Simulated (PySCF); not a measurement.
# FeH4O4−: ligand-field states, part 2 of 3

PySCF 2.14.0. Atoms count from 0. Earlier steps stand in the parts before.

## 5. Ligand-field states: state-averaged CASSCF (angle to the S4 axis at 60°) in water

Job settings and geometry (Å):

```
{"job": {"kind": "lf", "basis": {"metal": "x2c-TZVPall", "ligand": "x2c-SVPall"}, "nevpt": true, "solvent": "water", "reuse": true}, "charge": -1, "metal": "Fe", "open_shell": "d5"}
Fe     0.000000     0.000000     0.000000
O      1.135951     1.135951     0.927500
H      0.900947     2.032317     1.197500
O     -1.135951    -1.135951     0.927500
H     -0.900947    -2.032317     1.197500
O     -1.135951     1.135951    -0.927500
H     -2.032317     0.900947    -1.197500
O      1.135951    -1.135951    -0.927500
H      2.032317    -0.900947    -1.197500
```

Method: state-averaged CASSCF of the metal d shell, SC-NEVPT2 on the averaged canonical orbitals, state-interaction spin-orbit coupling.

The log of the run:

```text
basis functions 124, electrons 63, active (5e, 5o)
start from the orbitals of the previous structure
stage 1: DIIS on the effective Fock matrix, level shift 0.30
cycle   1  E = -1570.6539961798  dE = -1.571e+03  max|g| = 1.637e+00
cycle   2  E = -1572.7636422609  dE = -2.110e+00  max|g| = 4.148e-01
cycle   3  E = -1573.0043500470  dE = -2.407e-01  max|g| = 2.437e-01
cycle   4  E = -1572.9469291664  dE =  5.742e-02  max|g| = 2.911e-01
cycle   5  E = -1573.0559652837  dE = -1.090e-01  max|g| = 1.753e-01
cycle   6  E = -1573.0756274907  dE = -1.966e-02  max|g| = 8.620e-02
cycle   7  E = -1573.0804344144  dE = -4.807e-03  max|g| = 7.132e-02
cycle   8  E = -1573.0812471721  dE = -8.128e-04  max|g| = 4.991e-02
cycle   9  E = -1573.0634839457  dE =  1.776e-02  max|g| = 9.326e-02
cycle  10  E = -1572.9108540996  dE =  1.526e-01  max|g| = 3.223e-01
cycle  11  E = -1572.2067043873  dE =  7.041e-01  max|g| = 9.114e-01
cycle  12  E = -1570.4787306217  dE =  1.728e+00  max|g| = 1.615e+00
cycle  13  E = -1568.6386571395  dE =  1.840e+00  max|g| = 1.961e+00
cycle  14  E = -1567.3782630642  dE =  1.260e+00  max|g| = 2.472e+00
cycle  15  E = -1566.6394293561  dE =  7.388e-01  max|g| = 2.498e+00
stage 2: quasi-Newton rotations from the point of smallest gradient
cycle  17  E = -1573.0880851909  dE = -6.838e-03  max|g| = 6.039e-02
cycle  18  E = -1573.0902938071  dE = -2.209e-03  max|g| = 1.589e-02
cycle  19  E = -1573.0904496266  dE = -1.558e-04  max|g| = 1.379e-03
cycle  20  E = -1573.0904575393  dE = -7.913e-06  max|g| = 4.027e-04
cycle  21  E = -1573.0904583085  dE = -7.692e-07  max|g| = 1.469e-04
cycle  22  E = -1573.0904583740  dE = -6.545e-08  max|g| = 3.773e-05
cycle  23  E = -1573.0904583796  dE = -5.665e-09  max|g| = 1.710e-05
cycle  24  E = -1573.0904583803  dE = -6.271e-10  max|g| = 3.358e-06
converged average energy = -1573.0904583803

 mult deg   label        CASSCF/cm-1   NEVPT2/cm-1
   6   1   6A                  0.0           0.0
   4   1   4A              24298.9       17031.0
   4   2   4E              29075.7       24313.8
   4   1   4B              29327.0       24659.3
   4   2   4E              30664.3       27180.7
   2   2   2E              37204.4       28250.4
   4   1   4A              32262.6       29407.4
   4   1   4A              32236.9       29666.5
   4   1   4B              32532.7       29702.4
   4   1   4B              36888.0       31418.3
   4   2   4E              37412.1       31574.7
   2   1   2A              39261.6       32010.5
   2   1   2B              39542.8       32117.8
   2   1   2B              41256.6       33897.5
   2   1   2B              40643.2       33977.6
   4   1   4B              40516.5       35599.3
   4   1   4A              40453.1       35676.0
   2   1   2A              42637.8       36317.8
   4   2   4E              40925.9       37656.7
   2   2   2E              46116.7       38679.8
   2   2   2E              43600.4       38953.7
   2   2   2E              44068.5       39933.9
   2   1   2B              45112.6       41631.8
   2   1   2A              49347.1       41711.8
   4   1   4A              44182.8       42073.6
   2   1   2A              48625.5       42692.4
   2   1   2A              45856.3       42807.4
   2   1   2B              48549.7       43289.4
   2   2   2E              50981.6       44043.1
   2   1   2B              50796.3       44953.3
   2   2   2E              53474.3       46862.7
   2   1   2B              53581.1       47134.6
   4   2   4E              54486.8       48317.9
   2   1   2A              56052.9       48540.6
   4   1   4B              55321.7       48959.4
   2   1   2B              54925.7       49485.5
   2   1   2A              55864.0       49843.9
   4   1   4A              55126.0       49859.8
   2   1   2B              56920.8       50543.2
   4   2   4E              56220.4       50988.5
   2   1   2B              59202.4       51013.5
   2   2   2E              57249.9       51291.2
   2   1   2A              57418.8       51338.5
   2   1   2A              58602.8       53394.0
   2   2   2E              61094.2       53804.8
   4   1   4B              58444.6       53917.6
   2   1   2B              59712.8       54137.5
   2   2   2E              58744.7       54142.9
   2   2   2E              60203.1       54537.5
   2   2   2E              59312.4       55229.3
   2   2   2E              64185.5       57894.5
   2   1   2A              67833.8       58203.7
   2   1   2A              63104.7       59184.3
   2   1   2A              63748.5       59226.6
   2   1   2B              64870.7       59295.1
   2   1   2B              63351.2       59503.7
   2   1   2A              64555.1       60121.7
   2   1   2B              63569.6       60635.0
   2   2   2E              66983.8       64558.4
   2   1   2B              76797.3       67192.8

spin-orbit levels / cm-1
      0.00  x2  6A 1.00
      0.99  x2  6A 1.00
      2.97  x2  6A 1.00
  17024.30  x2  4A 1.00
  17042.00  x2  4A 1.00
  24239.60  x2  4E 0.85 4B 0.14
  24248.03  x2  4E 0.89 4B 0.10
  24296.73  x2  4E 1.00
  24303.58  x2  4E 0.99
  24695.01  x2  4B 0.89 4E 0.10
  24723.92  x2  4B 0.85 4E 0.14
  27057.86  x2  4E 0.91 2E 0.08
  27110.44  x2  4E 0.99
  27136.58  x2  4E 0.94 2E 0.05
  27253.82  x2  4E 1.00
  28183.15  x2  2E 0.90 4E 0.09
  28502.98  x2  2E 0.93 4E 0.05
  29396.02  x2  4A 0.98
  29398.19  x2  4A 1.00
  29630.57  x2  4A 0.96
  29666.31  x2  4A 0.86 4B 0.13
  29687.73  x2  4B 0.86 4A 0.14
  29704.54  x2  4B 0.99
  31107.58  x2  4B 0.64 4E 0.30 2B 0.05
  31221.92  x2  4B 0.58 4E 0.41
  31364.31  x2  4E 0.98
  31690.79  x2  4E 0.97
  31730.33  x2  4E 0.57 4B 0.42
  31968.91  x2  4E 0.71 4B 0.27
  32080.61  x2  2A 0.95
```

It took 7.7 s on 1 thread of Intel Xeon Platinum 8488C, shared host; peak memory 0.34 GiB.

In short:

```csv
quantity,value
spin-orbit constant ζ,420 cm⁻¹
```

Powder susceptibility:

```csv
T (K),χT (cm³ K/mol),μ(eff)
2,4.243,5.83
20,4.383,5.92
100,4.385,5.92
300,4.385,5.92
```

## 6. Ligand-field states: state-averaged CASSCF (angle to the S4 axis at 65°) in water

Job settings and geometry (Å):

```
{"job": {"kind": "lf", "basis": {"metal": "x2c-TZVPall", "ligand": "x2c-SVPall"}, "nevpt": true, "solvent": "water", "reuse": true}, "charge": -1, "metal": "Fe", "open_shell": "d5"}
Fe     0.000000     0.000000     0.000000
O      1.188789     1.188789     0.783957
H      0.969166     2.100536     1.012171
O     -1.188789    -1.188789     0.783957
H     -0.969166    -2.100536     1.012171
O     -1.188789     1.188789    -0.783957
H     -2.100536     0.969166    -1.012171
O      1.188789    -1.188789    -0.783957
H      2.100536    -0.969166    -1.012171
```

Method: state-averaged CASSCF of the metal d shell, SC-NEVPT2 on the averaged canonical orbitals, state-interaction spin-orbit coupling.

The log of the run:

```text
basis functions 124, electrons 63, active (5e, 5o)
start from the orbitals of the previous structure
stage 1: DIIS on the effective Fock matrix, level shift 0.30
cycle   1  E = -1572.3253462284  dE = -1.572e+03  max|g| = 8.050e-01
cycle   2  E = -1573.0065309442  dE = -6.812e-01  max|g| = 2.267e-01
cycle   3  E = -1573.0475678422  dE = -4.104e-02  max|g| = 1.082e-01
cycle   4  E = -1573.0617441901  dE = -1.418e-02  max|g| = 8.992e-02
cycle   5  E = -1573.0131714477  dE =  4.857e-02  max|g| = 1.979e-01
cycle   6  E = -1572.9004810872  dE =  1.127e-01  max|g| = 3.132e-01
cycle   7  E = -1572.6381877549  dE =  2.623e-01  max|g| = 5.780e-01
cycle   8  E = -1571.7340386400  dE =  9.041e-01  max|g| = 1.094e+00
cycle   9  E = -1570.3207742197  dE =  1.413e+00  max|g| = 1.715e+00
cycle  10  E = -1569.1332952654  dE =  1.187e+00  max|g| = 2.160e+00
cycle  11  E = -1568.5101843471  dE =  6.231e-01  max|g| = 2.351e+00
cycle  12  E = -1568.2426410317  dE =  2.675e-01  max|g| = 2.420e+00
cycle  13  E = -1568.1708603512  dE =  7.178e-02  max|g| = 2.387e+00
cycle  14  E = -1568.0762504920  dE =  9.461e-02  max|g| = 2.378e+00
cycle  15  E = -1567.9193856903  dE =  1.569e-01  max|g| = 2.396e+00
stage 2: quasi-Newton rotations from the point of smallest gradient
cycle  17  E = -1573.0830395861  dE = -2.130e-02  max|g| = 2.070e-02
cycle  18  E = -1573.0843746814  dE = -1.335e-03  max|g| = 7.341e-03
cycle  19  E = -1573.0844490821  dE = -7.440e-05  max|g| = 2.748e-03
cycle  20  E = -1573.0844538660  dE = -4.784e-06  max|g| = 2.338e-03
cycle  21  E = -1573.0844570410  dE = -3.175e-06  max|g| = 2.337e-04
cycle  22  E = -1573.0844571299  dE = -8.887e-08  max|g| = 6.111e-05
cycle  23  E = -1573.0844571435  dE = -1.361e-08  max|g| = 2.525e-05
cycle  24  E = -1573.0844571449  dE = -1.332e-09  max|g| = 7.616e-06
converged average energy = -1573.0844571449

 mult deg   label        CASSCF/cm-1   NEVPT2/cm-1
   6   1   6A                  0.0           0.0
   4   1   4A              22194.6       14294.5
   4   1   4B              26893.8       20542.2
   4   2   4E              27750.5       22400.3
   2   2   2E              35714.7       26096.5
   4   2   4E              30598.7       26793.9
   2   1   2A              37181.8       29210.0
   4   1   4A              32128.7       29269.2
   2   1   2B              37629.9       29356.3
   4   1   4A              32253.4       29674.1
   4   1   4B              32559.2       29838.0
   4   1   4B              36169.5       31238.3
   2   1   2B              39118.0       31296.3
   4   2   4E              36949.5       32041.7
   2   1   2A              40590.7       33016.6
   2   1   2B              41763.2       35010.1
   4   1   4A              40424.9       35667.0
   4   1   4B              40474.2       35721.5
   2   2   2E              41980.2       36024.4
   2   2   2E              44412.3       37485.5
   4   2   4E              41547.2       37758.8
   2   1   2A              46645.6       38050.8
   2   2   2E              44255.4       39519.8
   2   1   2B              43980.0       39665.2
   2   2   2E              49531.7       42369.8
   2   1   2A              45727.2       42515.9
   2   1   2A              48123.4       42680.2
   4   1   4A              45532.9       43189.8
   2   1   2B              48967.5       43258.0
   2   1   2B              48887.9       43402.9
   2   1   2B              52272.4       45076.4
   2   2   2E              52443.9       45415.7
   2   1   2A              54474.5       46140.0
   4   1   4B              55230.3       48635.3
   4   2   4E              55299.2       49499.7
   2   1   2B              55863.4       50182.3
   2   1   2B              58603.3       50418.3
   2   1   2A              55884.1       50546.6
   2   1   2A              56983.0       50864.8
   4   1   4A              56085.8       51642.3
   4   2   4E              56879.3       51812.1
   2   1   2B              57704.5       51940.8
   2   2   2E              58050.7       52120.3
   2   2   2E              57278.1       52595.8
   2   1   2A              58687.7       52779.6
   2   2   2E              59531.4       53498.2
   2   1   2B              59797.8       53609.0
   2   2   2E              61680.0       54905.3
   4   1   4B              61371.5       57856.5
   2   2   2E              61950.1       58274.7
   2   1   2A              67090.5       58551.3
   2   1   2B              61890.4       59016.1
   2   1   2A              64929.8       59143.0
   2   2   2E              65454.3       59821.4
   2   1   2A              64523.0       60019.2
   2   1   2B              65048.3       61327.2
   2   1   2B              66481.5       61630.1
   2   1   2A              66469.8       64118.7
   2   2   2E              67883.6       65117.1
   2   1   2B              76848.6       67551.9

spin-orbit levels / cm-1
      0.00  x2  6A 1.00
      1.73  x2  6A 1.00
      5.22  x2  6A 1.00
  14295.16  x2  4A 1.00
  14312.35  x2  4A 1.00
  20506.75  x2  4B 0.98
  20517.75  x2  4B 0.99
  22326.70  x2  4E 1.00
  22407.63  x2  4E 0.99
  22451.31  x2  4E 0.99
  22473.05  x2  4E 0.98
  25745.89  x2  2E 0.85 4E 0.14
  26066.11  x2  2E 0.78 4E 0.21
  26720.38  x2  4E 1.00
  26873.46  x2  4E 1.00
  26939.65  x2  4E 0.86 2E 0.14
  27032.73  x2  4E 0.78 2E 0.21
  28936.81  x2  2A 0.63 4A 0.24 4A 0.12
  29262.98  x2  4A 1.00
  29364.37  x2  4A 0.73 4A 0.14 2A 0.13
  29376.00  x2  2B 0.96
  29677.81  x2  4A 0.99
  29765.23  x2  4B 0.94 2B 0.05
  29836.51  x2  4B 0.86 4A 0.10
  29875.75  x2  4A 0.63 2A 0.20 4B 0.13
  31203.99  x2  4B 0.93 4E 0.07
  31209.36  x2  4B 0.89 4E 0.08
  31354.17  x2  2B 0.92 4B 0.05
  31806.65  x2  4E 1.00
  32022.96  x2  4E 0.93 4B 0.07
```

It took 7.7 s on 1 thread of Intel Xeon Platinum 8488C, shared host; peak memory 0.34 GiB.

From this job:

```csv
quantity,value
spin-orbit constant ζ,421 cm⁻¹
```

Powder susceptibility:

```csv
T (K),χT (cm³ K/mol),μ(eff)
2,4.067,5.70
20,4.378,5.92
100,4.384,5.92
300,4.384,5.92
```

## 7. Ligand-field states: state-averaged CASSCF (angle to the S4 axis at 72°) in water

Job settings and geometry (Å):

```
{"job": {"kind": "lf", "basis": {"metal": "x2c-TZVPall", "ligand": "x2c-SVPall"}, "nevpt": true, "solvent": "water", "reuse": true}, "charge": -1, "metal": "Fe", "open_shell": "d5"}
Fe     0.000000     0.000000     0.000000
O      1.247485     1.247485     0.573227
H      1.044949     2.176319     0.740096
O     -1.247485    -1.247485     0.573227
H     -1.044949    -2.176319     0.740096
O     -1.247485     1.247485    -0.573227
H     -2.176319     1.044949    -0.740096
O      1.247485    -1.247485    -0.573227
H      2.176319    -1.044949    -0.740096
```

Method: state-averaged CASSCF of the metal d shell, SC-NEVPT2 on the averaged canonical orbitals, state-interaction spin-orbit coupling.

The log of the run:

```text
basis functions 124, electrons 63, active (5e, 5o)
start from the orbitals of the previous structure
stage 1: DIIS on the effective Fock matrix, level shift 0.30
cycle   1  E = -1571.6318676681  dE = -1.572e+03  max|g| = 1.185e+00
cycle   2  E = -1572.9032361509  dE = -1.271e+00  max|g| = 3.268e-01
cycle   3  E = -1573.0057196769  dE = -1.025e-01  max|g| = 1.153e-01
cycle   4  E = -1573.0554732664  dE = -4.975e-02  max|g| = 7.056e-02
cycle   5  E = -1573.0385049086  dE =  1.697e-02  max|g| = 1.428e-01
cycle   6  E = -1573.0143097504  dE =  2.420e-02  max|g| = 2.076e-01
cycle   7  E = -1572.9744532584  dE =  3.986e-02  max|g| = 2.502e-01
cycle   8  E = -1572.8199019300  dE =  1.546e-01  max|g| = 3.712e-01
cycle   9  E = -1572.4254087784  dE =  3.945e-01  max|g| = 6.865e-01
cycle  10  E = -1571.5925076680  dE =  8.329e-01  max|g| = 9.937e-01
cycle  11  E = -1570.5769638507  dE =  1.016e+00  max|g| = 1.547e+00
cycle  12  E = -1569.7108967407  dE =  8.661e-01  max|g| = 1.682e+00
cycle  13  E = -1568.9787268471  dE =  7.322e-01  max|g| = 1.780e+00
cycle  14  E = -1568.6676275595  dE =  3.111e-01  max|g| = 1.868e+00
cycle  15  E = -1568.5337900339  dE =  1.338e-01  max|g| = 1.978e+00
stage 2: quasi-Newton rotations from the point of smallest gradient
cycle  17  E = -1573.0684446480  dE = -1.297e-02  max|g| = 4.731e-02
cycle  18  E = -1573.0695958291  dE = -1.151e-03  max|g| = 4.697e-02
cycle  19  E = -1573.0707717000  dE = -1.176e-03  max|g| = 2.760e-03
cycle  20  E = -1573.0707925984  dE = -2.090e-05  max|g| = 9.012e-04
cycle  21  E = -1573.0707954246  dE = -2.826e-06  max|g| = 2.186e-04
cycle  22  E = -1573.0707955057  dE = -8.106e-08  max|g| = 7.814e-05
cycle  23  E = -1573.0707955214  dE = -1.573e-08  max|g| = 2.141e-05
cycle  24  E = -1573.0707955225  dE = -1.048e-09  max|g| = 6.955e-06
converged average energy = -1573.0707955225

 mult deg   label        CASSCF/cm-1   NEVPT2/cm-1
   6   1   6A                  0.0           0.0
   4   1   4A              19214.5       10467.4
   4   1   4B              22674.7       14135.7
   4   2   4E              23666.4       16839.1
   2   2   2E              33467.0       22882.7
   2   1   2A              34180.9       25256.1
   2   1   2B              34787.7       25475.7
   4   2   4E              31151.2       27281.9
   2   1   2B              36451.7       27544.5
   2   1   2A              37210.7       28068.9
   4   1   4A              31915.6       29074.9
   4   1   4A              32285.6       29679.8
   4   1   4B              32439.0       29778.2
   2   2   2E              38123.6       30417.9
   4   1   4B              35837.4       31490.3
   2   1   2A              42580.6       32533.5
   4   2   4E              36614.4       32892.5
   2   2   2E              41459.3       33079.5
   2   1   2B              41191.1       33257.4
   2   1   2B              40284.5       34181.3
   4   1   4B              40129.1       35404.3
   4   1   4A              40359.1       35633.2
   4   2   4E              42124.0       37826.4
   2   2   2E              43692.9       38084.7
   2   2   2E              47744.8       40895.4
   2   1   2B              46822.7       41170.1
   2   1   2A              45177.4       41217.7
   2   1   2A              47335.0       42007.3
   2   1   2A              51580.6       42430.4
   2   1   2B              48889.8       43707.2
   2   2   2E              50523.3       43959.6
   4   1   4A              47140.9       44222.5
   2   1   2B              51464.6       44320.9
   2   1   2B              54978.2       48571.9
   4   2   4E              54937.9       48691.2
   4   1   4B              55553.1       48958.5
   2   1   2A              55805.5       49459.8
   2   1   2A              55152.2       49929.0
   2   2   2E              55613.3       50818.8
   2   1   2B              58051.8       51437.3
   2   2   2E              58401.2       52366.8
   2   1   2B              58416.9       52602.3
   2   1   2A              59469.6       53366.6
   2   2   2E              59323.4       53551.5
   4   1   4A              57790.0       54713.7
   2   2   2E              62499.1       55160.3
   2   1   2B              60100.6       55588.4
   2   1   2B              62431.5       55920.5
   2   1   2A              64663.7       57173.5
   4   2   4E              61117.0       57387.7
   2   1   2A              66321.4       60077.1
   2   1   2A              66982.9       61122.8
   2   2   2E              65056.3       61585.6
   2   2   2E              67478.5       62570.8
   2   1   2B              67159.9       63357.7
   4   1   4B              65809.2       63746.7
   2   1   2B              69212.8       64961.4
   2   2   2E              69194.5       65729.4
   2   1   2A              69395.0       68376.1
   2   1   2A              79617.7       68690.0

spin-orbit levels / cm-1
      0.00  x2  6A 1.00
      3.36  x2  6A 1.00
     10.11  x2  6A 1.00
  10478.85  x2  4A 1.00
  10496.07  x2  4A 1.00
  14108.55  x2  4B 0.98
  14123.47  x2  4B 0.99
  16714.31  x2  4E 1.00
  16841.49  x2  4E 0.99
  16931.00  x2  4E 0.99
  16991.43  x2  4E 0.99
  22660.27  x2  2E 0.98
  23010.74  x2  2E 0.97
  25218.59  x2  2A 0.98
  25522.33  x2  2B 0.97
  27190.33  x2  4E 0.98
  27303.16  x2  4E 0.98
  27356.60  x2  4E 0.99
  27384.34  x2  4E 0.98
  27447.40  x2  2B 0.93
  28149.56  x2  2A 0.98
  29070.56  x2  4A 0.99
  29101.79  x2  4A 0.99
  29675.93  x2  4A 0.98
  29710.47  x2  4A 0.98
  29766.06  x2  4B 0.96 2E 0.03
  29858.09  x2  4B 0.97
  30487.37  x2  2E 0.95
  30527.73  x2  2E 0.95 4B 0.03
  31479.10  x2  4B 0.96
```

It took 7.7 s on 1 thread of Intel Xeon Platinum 8488C, shared host; peak memory 0.35 GiB.

From this job:

```csv
quantity,value
spin-orbit constant ζ,423 cm⁻¹
```

Powder susceptibility:

```csv
T (K),χT (cm³ K/mol),μ(eff)
2,3.704,5.44
20,4.361,5.91
100,4.382,5.92
300,4.383,5.92
```

(Part 2 of 3 ends here.)
